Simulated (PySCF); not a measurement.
# C3H6BFO2: core binding energies at several levels of theory, part 3 of 4

PySCF 2.14.0. Atoms count from 0. Earlier steps stand in the parts before.

## Step 6: Core-electron binding energies: HF, X2C

Job settings and geometry (Å):

```
{"job": {"kind": "xps", "xc": "HF"}, "charge": 0, "multiplicity": 1}
F     -0.148001     0.454879    -1.986892
C      0.757855     0.350033    -0.961014
C      0.464915    -0.920816    -0.191233
C     -0.893776    -0.792369     0.469341
O     -0.986105     0.400488     1.223112
B     -0.237581     1.476899     0.894551
O      0.644454     1.471269    -0.157303
H      1.763636     0.356866    -1.411470
H      1.255045    -1.071015     0.561936
H      0.484469    -1.780854    -0.876605
H     -1.088341    -1.636487     1.147373
H     -1.683560    -0.787717    -0.299934
H     -0.324392     2.477478     1.557017
```

Method: delta-SCF UKS HF, pcX-2 on the ionised atom, pcseg-1 elsewhere, spin-free X2C.

Standard output:

```text
ground state, core basis on atom 0 (F), 159 functions
  cycle   1  E = -391.07348949  |g| = 8.60e-01
  cycle   2  E = -391.20119368  |g| = 4.92e-01
  cycle   3  E = -391.24215444  |g| = 7.23e-02
  cycle   4  E = -391.24374719  |g| = 1.81e-02
  cycle   5  E = -391.24383690  |g| = 4.63e-03
  cycle   6  E = -391.24384348  |g| = 1.50e-03
  cycle   7  E = -391.24384425  |g| = 5.44e-04
  cycle   8  E = -391.24384435  |g| = 1.44e-04
  E(ground) = -391.24384435 Eh
hole in F 1s of atom 0
  cycle   1  E = -364.92474330  |g| = 2.56e+00
  cycle   2  E = -365.58956351  |g| = 1.17e+00
  cycle   3  E = -365.81505951  |g| = 8.84e-02
  cycle   4  E = -365.81705052  |g| = 2.55e-02
  cycle   5  E = -365.81732674  |g| = 1.24e-02
  cycle   6  E = -365.81742273  |g| = 3.67e-03
  cycle   7  E = -365.81743325  |g| = 1.27e-03
  cycle   8  E = -365.81743457  |g| = 5.00e-04
  cycle   9  E = -365.81743485  |g| = 2.12e-04
  E(ion) = -365.81743485 Eh   <S^2> = 0.7616   hole on atom = 1.000   binding energy = 691.888 eV
ground state, core basis on atom 1 (C), 159 functions
  cycle   1  E = -391.19856686  |g| = 6.19e-02
  cycle   2  E = -391.19894890  |g| = 3.64e-02
  cycle   3  E = -391.19914633  |g| = 3.20e-03
  cycle   4  E = -391.19914891  |g| = 6.67e-04
  cycle   5  E = -391.19914905  |g| = 3.39e-04
  E(ground) = -391.19914905 Eh
hole in C 1s of atom 1
  cycle   1  E = -379.81041676  |g| = 1.49e+00
  cycle   2  E = -380.11221203  |g| = 8.64e-01
  cycle   3  E = -380.33937881  |g| = 1.65e-01
  cycle   4  E = -380.34935339  |g| = 4.57e-02
  cycle   5  E = -380.35048299  |g| = 2.04e-02
  cycle   6  E = -380.35114673  |g| = 1.32e-02
  cycle   7  E = -380.35164816  |g| = 6.53e-03
  cycle   8  E = -380.35176963  |g| = 3.11e-03
  cycle   9  E = -380.35178987  |g| = 1.49e-03
  cycle  10  E = -380.35179440  |g| = 7.97e-04
  cycle  11  E = -380.35179584  |g| = 3.58e-04
  E(ion) = -380.35179584 Eh   <S^2> = 0.8041   hole on atom = 1.000   binding energy = 295.172 eV
ground state, core basis on atom 2 (C), 159 functions
  cycle   1  E = -391.19282302  |g| = 2.92e-02
  cycle   2  E = -391.19293167  |g| = 5.91e-03
  cycle   3  E = -391.19293905  |g| = 2.62e-03
  cycle   4  E = -391.19294054  |g| = 4.97e-04
  E(ground) = -391.19294054 Eh
hole in C 1s of atom 2
  cycle   1  E = -379.93314463  |g| = 1.50e+00
  cycle   2  E = -380.28560036  |g| = 7.67e-01
  cycle   3  E = -380.47592182  |g| = 1.14e-01
  cycle   4  E = -380.48105258  |g| = 3.07e-02
  cycle   5  E = -380.48162901  |g| = 1.62e-02
  cycle   6  E = -380.48205603  |g| = 8.62e-03
  cycle   7  E = -380.48224244  |g| = 2.77e-03
  cycle   8  E = -380.48225689  |g| = 1.02e-03
  cycle   9  E = -380.48225817  |g| = 3.57e-04
  E(ion) = -380.48225817 Eh   <S^2> = 0.7844   hole on atom = 1.000   binding energy = 291.453 eV
ground state, core basis on atom 3 (C), 159 functions
  cycle   1  E = -391.19397203  |g| = 2.95e-02
  cycle   2  E = -391.19407361  |g| = 5.65e-03
  cycle   3  E = -391.19408019  |g| = 2.28e-03
  cycle   4  E = -391.19408139  |g| = 4.04e-04
  E(ground) = -391.19408139 Eh
hole in C 1s of atom 3
  cycle   1  E = -379.88765915  |g| = 1.49e+00
  cycle   2  E = -380.22323343  |g| = 8.00e-01
  cycle   3  E = -380.42743328  |g| = 1.27e-01
  cycle   4  E = -380.43389716  |g| = 3.56e-02
  cycle   5  E = -380.43467172  |g| = 1.86e-02
  cycle   6  E = -380.43520813  |g| = 1.15e-02
  cycle   7  E = -380.43558362  |g| = 4.85e-03
  cycle   8  E = -380.43564187  |g| = 2.21e-03
  cycle   9  E = -380.43565029  |g| = 1.04e-03
  cycle  10  E = -380.43565244  |g| = 5.39e-04
  cycle  11  E = -380.43565311  |g| = 2.12e-04
  E(ion) = -380.43565311 Eh   <S^2> = 0.7958   hole on atom = 1.000   binding energy = 292.752 eV
ground state, core basis on atom 4 (O), 159 functions
  cycle   1  E = -391.22287907  |g| = 3.71e-02
  cycle   2  E = -391.22298795  |g| = 7.70e-03
  cycle   3  E = -391.22299649  |g| = 4.50e-03
  cycle   4  E = -391.22299975  |g| = 4.82e-04
  E(ground) = -391.22299975 Eh
hole in O 1s of atom 4
  cycle   1  E = -370.63308059  |g| = 2.21e+00
  cycle   2  E = -371.15578944  |g| = 1.16e+00
  cycle   3  E = -371.44217637  |g| = 1.10e-01
  cycle   4  E = -371.44561295  |g| = 2.76e-02
  cycle   5  E = -371.44599771  |g| = 1.45e-02
  cycle   6  E = -371.44617622  |g| = 5.53e-03
  cycle   7  E = -371.44620865  |g| = 1.89e-03
  cycle   8  E = -371.44621244  |g| = 6.09e-04
  cycle   9  E = -371.44621287  |g| = 2.04e-04
  E(ion) = -371.44621287 Eh   <S^2> = 0.7681   hole on atom = 1.000   binding energy = 538.154 eV
ground state, core basis on atom 5 (B), 159 functions
  cycle   1  E = -391.18983563  |g| = 4.59e-02
  cycle   2  E = -391.19008273  |g| = 2.56e-02
  cycle   3  E = -391.19019359  |g| = 3.73e-03
  cycle   4  E = -391.19019674  |g| = 6.58e-04
  cycle   5  E = -391.19019687  |g| = 2.80e-04
  E(ground) = -391.19019687 Eh
hole in B 1s of atom 5
  cycle   1  E = -383.53807743  |g| = 1.16e+00
  cycle   2  E = -383.82916607  |g| = 4.63e-01
  cycle   3  E = -383.90580666  |g| = 1.42e-01
  cycle   4  E = -383.91317368  |g| = 3.52e-02
  cycle   5  E = -383.91386105  |g| = 1.34e-02
  cycle   6  E = -383.91414187  |g| = 8.43e-03
  cycle   7  E = -383.91430161  |g| = 5.19e-03
  cycle   8  E = -383.91437575  |g| = 2.88e-03
  cycle   9  E = -383.91440365  |g| = 1.75e-03
  cycle  10  E = -383.91441494  |g| = 1.12e-03
  cycle  11  E = -383.91442105  |g| = 5.82e-04
  cycle  12  E = -383.91442238  |g| = 3.80e-04
  E(ion) = -383.91442238 Eh   <S^2> = 0.7841   hole on atom = 1.000   binding energy = 197.984 eV
ground state, core basis on atom 6 (O), 159 functions
  cycle   1  E = -391.22319397  |g| = 3.73e-02
  cycle   2  E = -391.22331889  |g| = 8.35e-03
  cycle   3  E = -391.22332936  |g| = 4.83e-03
  cycle   4  E = -391.22333332  |g| = 5.82e-04
  cycle   5  E = -391.22333347  |g| = 2.24e-04
  E(ground) = -391.22333347 Eh
hole in O 1s of atom 6
  cycle   1  E = -370.62600200  |g| = 2.21e+00
  cycle   2  E = -371.14738634  |g| = 1.15e+00
  cycle   3  E = -371.43012748  |g| = 1.15e-01
  cycle   4  E = -371.43378881  |g| = 3.32e-02
  cycle   5  E = -371.43425865  |g| = 1.46e-02
  cycle   6  E = -371.43444550  |g| = 5.61e-03
  cycle   7  E = -371.43447815  |g| = 1.95e-03
  cycle   8  E = -371.43448212  |g| = 6.30e-04
  cycle   9  E = -371.43448254  |g| = 2.69e-04
  E(ion) = -371.43448254 Eh   <S^2> = 0.7676   hole on atom = 1.000   binding energy = 538.482 eV
```

Wall time 35 s (1 thread of Arm Neoverse V1, shared host); peak memory 0.6 GiB.

The holes in one table. −ε is the ground-state orbital energy:

```tsv
hole	stands for	environment	ΔSCF (eV)	−ε (eV)	⟨S²⟩
F1s on F0	F0	fluorine on an sp3 carbon	691.89	716.2	0.762
C1s on C1	C1	sp3 CH bonded to F and O	295.17	309.9	0.804
C1s on C2	C2	sp3 CH2 in a ring	291.45	306.4	0.784
C1s on C3	C3	sp3 CH2 bonded to O	292.75	307.7	0.796
O1s on O4	O4	oxygen bonded to C, B, in a 6-membered ring	538.15	560.3	0.768
B1s on B5	B5	boron bonded to 2 O, H, in a 6-membered ring	197.98	208.2	0.784
O1s on O6	O6	oxygen bonded to C, B, in a 6-membered ring	538.48	560.5	0.768
```

## Step 7: X-ray photoelectron lines: SCAN, X2C

Same as in step 6 but for these lines:

```diff
@@ -1,2 +1,2 @@
-{"job": {"kind": "xps", "xc": "HF"}, "charge": 0, "multiplicity": 1}
+{"job": {"kind": "xps", "basis": "pcX-1"}, "charge": 0, "multiplicity": 1}
 F     -0.148001     0.454879    -1.986892
```

Level: delta-SCF UKS SCAN, pcX-1 on the ionised atom, pcseg-1 elsewhere, spin-free X2C.

Standard output:

```text
ground state, core basis on atom 0 (F), 138 functions
  cycle   1  E = -393.03236439  |g| = 8.96e-01
  cycle   2  E = -392.80337120  |g| = 1.46e+00
  cycle   3  E = -393.16501674  |g| = 1.35e-01
  cycle   4  E = -393.16822061  |g| = 6.58e-02
  cycle   5  E = -393.16900745  |g| = 2.19e-02
  cycle   6  E = -393.16908937  |g| = 7.68e-03
  cycle   7  E = -393.16910170  |g| = 1.05e-03
  cycle   8  E = -393.16910112  |g| = 8.47e-04
  cycle   9  E = -393.16910158  |g| = 1.47e-04
  E(ground) = -393.18236664 Eh
hole in F 1s of atom 0
  cycle   1  E = -366.82413220  |g| = 2.57e+00
  cycle   2  E = -366.55927654  |g| = 2.21e+00
  cycle   3  E = -367.56792216  |g| = 5.86e-01
  cycle   4  E = -367.62929936  |g| = 4.29e-01
  cycle   5  E = -367.69815332  |g| = 6.42e-02
  cycle   6  E = -367.69925579  |g| = 3.70e-02
  cycle   7  E = -367.69980198  |g| = 1.02e-02
  cycle   8  E = -367.69983880  |g| = 2.89e-03
  cycle   9  E = -367.69984169  |g| = 6.47e-04
  cycle  10  E = -367.69984187  |g| = 1.85e-04
  E(ion) = -367.71887936 Eh   <S^2> = 0.7566   hole on atom = 1.000   binding energy = 692.897 eV
ground state, core basis on atom 1 (C), 138 functions
  cycle   1  E = -393.17108820  |g| = 3.71e-02
  cycle   2  E = -393.17095264  |g| = 4.29e-02
  cycle   3  E = -393.17131710  |g| = 5.39e-03
  cycle   4  E = -393.17132029  |g| = 3.80e-03
  cycle   5  E = -393.17132299  |g| = 6.97e-04
  cycle   6  E = -393.17132405  |g| = 1.66e-04
  E(ground) = -393.18188054 Eh
hole in C 1s of atom 1
  cycle   1  E = -381.78546586  |g| = 1.50e+00
  cycle   2  E = -377.68511285  |g| = 3.09e+00
  cycle   3  E = -381.96285574  |g| = 9.35e-01
  cycle   4  E = -382.23660946  |g| = 5.21e-01
  cycle   5  E = -382.32476611  |g| = 1.34e-01
  cycle   6  E = -382.33053622  |g| = 5.43e-02
  cycle   7  E = -382.33166005  |g| = 2.24e-02
  cycle   8  E = -382.33183850  |g| = 5.91e-03
  cycle   9  E = -382.33185969  |g| = 2.58e-03
  cycle  10  E = -382.33186371  |g| = 1.59e-03
  cycle  11  E = -382.33186540  |g| = 6.37e-04
  cycle  12  E = -382.33186681  |g| = 3.47e-04
  E(ion) = -382.34315733 Eh   <S^2> = 0.7734   hole on atom = 1.000   binding energy = 294.937 eV
ground state, core basis on atom 2 (C), 138 functions
  cycle   1  E = -393.17162032  |g| = 4.74e-02
  cycle   2  E = -393.17128170  |g| = 6.06e-02
  cycle   3  E = -393.17208478  |g| = 6.38e-03
  cycle   4  E = -393.17209060  |g| = 5.09e-03
  cycle   5  E = -393.17209227  |g| = 7.72e-04
  cycle   6  E = -393.17209211  |g| = 3.53e-04
  E(ground) = -393.18376948 Eh
hole in C 1s of atom 2
  cycle   1  E = -381.90268110  |g| = 1.51e+00
  cycle   2  E = -381.12879296  |g| = 1.90e+00
  cycle   3  E = -382.38710858  |g| = 4.33e-01
  cycle   4  E = -382.43050278  |g| = 2.81e-01
  cycle   5  E = -382.45755812  |g| = 4.59e-02
  cycle   6  E = -382.45818299  |g| = 2.14e-02
  cycle   7  E = -382.45835399  |g| = 5.67e-03
  cycle   8  E = -382.45837137  |g| = 1.99e-03
  cycle   9  E = -382.45837459  |g| = 9.84e-04
  cycle  10  E = -382.45837525  |g| = 4.90e-04
  E(ion) = -382.46978972 Eh   <S^2> = 0.7676   hole on atom = 1.000   binding energy = 291.542 eV
ground state, core basis on atom 3 (C), 138 functions
  cycle   1  E = -393.17123315  |g| = 4.54e-02
  cycle   2  E = -393.17092909  |g| = 5.64e-02
  cycle   3  E = -393.17167513  |g| = 3.58e-03
  cycle   4  E = -393.17167745  |g| = 3.19e-03
  cycle   5  E = -393.17167717  |g| = 6.33e-04
  cycle   6  E = -393.17167688  |g| = 2.26e-04
  E(ground) = -393.18253442 Eh
hole in C 1s of atom 3
  cycle   1  E = -381.85900815  |g| = 1.50e+00
  cycle   2  E = -380.44036054  |g| = 2.22e+00
  cycle   3  E = -382.32217419  |g| = 4.46e-01
  cycle   4  E = -382.37380251  |g| = 3.13e-01
  cycle   5  E = -382.40672198  |g| = 1.12e-01
  cycle   6  E = -382.41121550  |g| = 2.87e-02
  cycle   7  E = -382.41151939  |g| = 1.09e-02
  cycle   8  E = -382.41156643  |g| = 4.23e-03
  cycle   9  E = -382.41158198  |g| = 1.84e-03
  cycle  10  E = -382.41158521  |g| = 1.05e-03
  cycle  11  E = -382.41158596  |g| = 5.23e-04
  cycle  12  E = -382.41158542  |g| = 1.69e-04
  E(ion) = -382.42250179 Eh   <S^2> = 0.7730   hole on atom = 1.000   binding energy = 292.795 eV
ground state, core basis on atom 4 (O), 138 functions
  cycle   1  E = -393.17387759  |g| = 4.02e-02
  cycle   2  E = -393.17361317  |g| = 4.76e-02
  cycle   3  E = -393.17417770  |g| = 7.79e-03
  cycle   4  E = -393.17417978  |g| = 7.28e-03
  cycle   5  E = -393.17418835  |g| = 6.29e-04
  cycle   6  E = -393.17418693  |g| = 2.14e-04
  E(ground) = -393.18292855 Eh
hole in O 1s of atom 4
  cycle   1  E = -372.55430306  |g| = 2.22e+00
  cycle   2  E = -371.95704559  |g| = 2.26e+00
  cycle   3  E = -373.25435552  |g| = 5.52e-01
  cycle   4  E = -373.28589671  |g| = 4.48e-01
  cycle   5  E = -373.36121838  |g| = 8.15e-02
  cycle   6  E = -373.36342151  |g| = 2.84e-02
  cycle   7  E = -373.36374763  |g| = 7.63e-03
  cycle   8  E = -373.36376302  |g| = 4.45e-03
  cycle   9  E = -373.36376952  |g| = 9.73e-04
  cycle  10  E = -373.36376957  |g| = 2.48e-04
  E(ion) = -373.37399142 Eh   <S^2> = 0.7615   hole on atom = 1.000   binding energy = 539.029 eV
ground state, core basis on atom 5 (B), 138 functions
  cycle   1  E = -393.17186332  |g| = 3.21e-02
  cycle   2  E = -393.17162635  |g| = 4.43e-02
  cycle   3  E = -393.17197001  |g| = 1.07e-02
  cycle   4  E = -393.17198893  |g| = 3.73e-03
  cycle   5  E = -393.17199158  |g| = 8.82e-04
  cycle   6  E = -393.17199139  |g| = 2.41e-04
  E(ground) = -393.18440513 Eh
hole in B 1s of atom 5
  cycle   1  E = -385.52830389  |g| = 1.17e+00
  cycle   2  E = -383.46419446  |g| = 2.02e+00
  cycle   3  E = -385.67013286  |g| = 7.76e-01
  cycle   4  E = -385.87598919  |g| = 2.88e-01
  cycle   5  E = -385.89699050  |g| = 2.19e-01
  cycle   6  E = -385.91231566  |g| = 9.41e-02
  cycle   7  E = -385.91530813  |g| = 3.87e-02
  cycle   8  E = -385.91591460  |g| = 9.04e-03
  cycle   9  E = -385.91596689  |g| = 5.35e-03
  cycle  10  E = -385.91598513  |g| = 2.86e-03
  cycle  11  E = -385.91599438  |g| = 1.27e-03
  cycle  12  E = -385.91599769  |g| = 3.83e-04
  E(ion) = -385.92770193 Eh   <S^2> = 0.7847   hole on atom = 1.000   binding energy = 197.465 eV
ground state, core basis on atom 6 (O), 138 functions
  cycle   1  E = -393.17469619  |g| = 2.49e-02
  cycle   2  E = -393.17463884  |g| = 2.31e-02
  cycle   3  E = -393.17470457  |g| = 1.34e-02
  cycle   4  E = -393.17473409  |g| = 2.91e-03
  cycle   5  E = -393.17473666  |g| = 7.41e-04
  cycle   6  E = -393.17473590  |g| = 1.09e-04
  E(ground) = -393.18342745 Eh
hole in O 1s of atom 6
  cycle   1  E = -372.55052428  |g| = 2.22e+00
  cycle   2  E = -371.85447458  |g| = 2.32e+00
  cycle   3  E = -373.19764803  |g| = 6.67e-01
  cycle   4  E = -373.26706929  |g| = 4.99e-01
  cycle   5  E = -373.35510037  |g| = 8.45e-02
  cycle   6  E = -373.35698774  |g| = 4.91e-02
  cycle   7  E = -373.35781736  |g| = 9.17e-03
  cycle   8  E = -373.35784194  |g| = 4.54e-03
  cycle   9  E = -373.35785137  |g| = 8.34e-04
  cycle  10  E = -373.35785265  |g| = 3.29e-04
  E(ion) = -373.36736618 Eh   <S^2> = 0.7614   hole on atom = 1.000   binding energy = 539.222 eV
```

It took 45 s on 1 thread of Arm Neoverse V1, shared host; peak memory 0.47 GiB.

Binding energies by hole, beside the orbital energy of the ground state; the difference holds orbital relaxation and, for a density functional, its self-interaction error:

```tsv
hole	stands for	environment	ΔSCF (eV)	−ε (eV)	⟨S²⟩
F1s on F0	F0	fluorine on an sp3 carbon	692.90	666.4	0.757
C1s on C1	C1	sp3 CH bonded to F and O	294.94	277.5	0.773
C1s on C2	C2	sp3 CH2 in a ring	291.54	274.3	0.768
C1s on C3	C3	sp3 CH2 bonded to O	292.80	275.5	0.773
O1s on O4	O4	oxygen bonded to C, B, in a 6-membered ring	539.03	517.1	0.762
B1s on B5	B5	boron bonded to 2 O, H, in a 6-membered ring	197.46	181.1	0.785
O1s on O6	O6	oxygen bonded to C, B, in a 6-membered ring	539.22	517.2	0.761
```

[end of part 3 of 4]
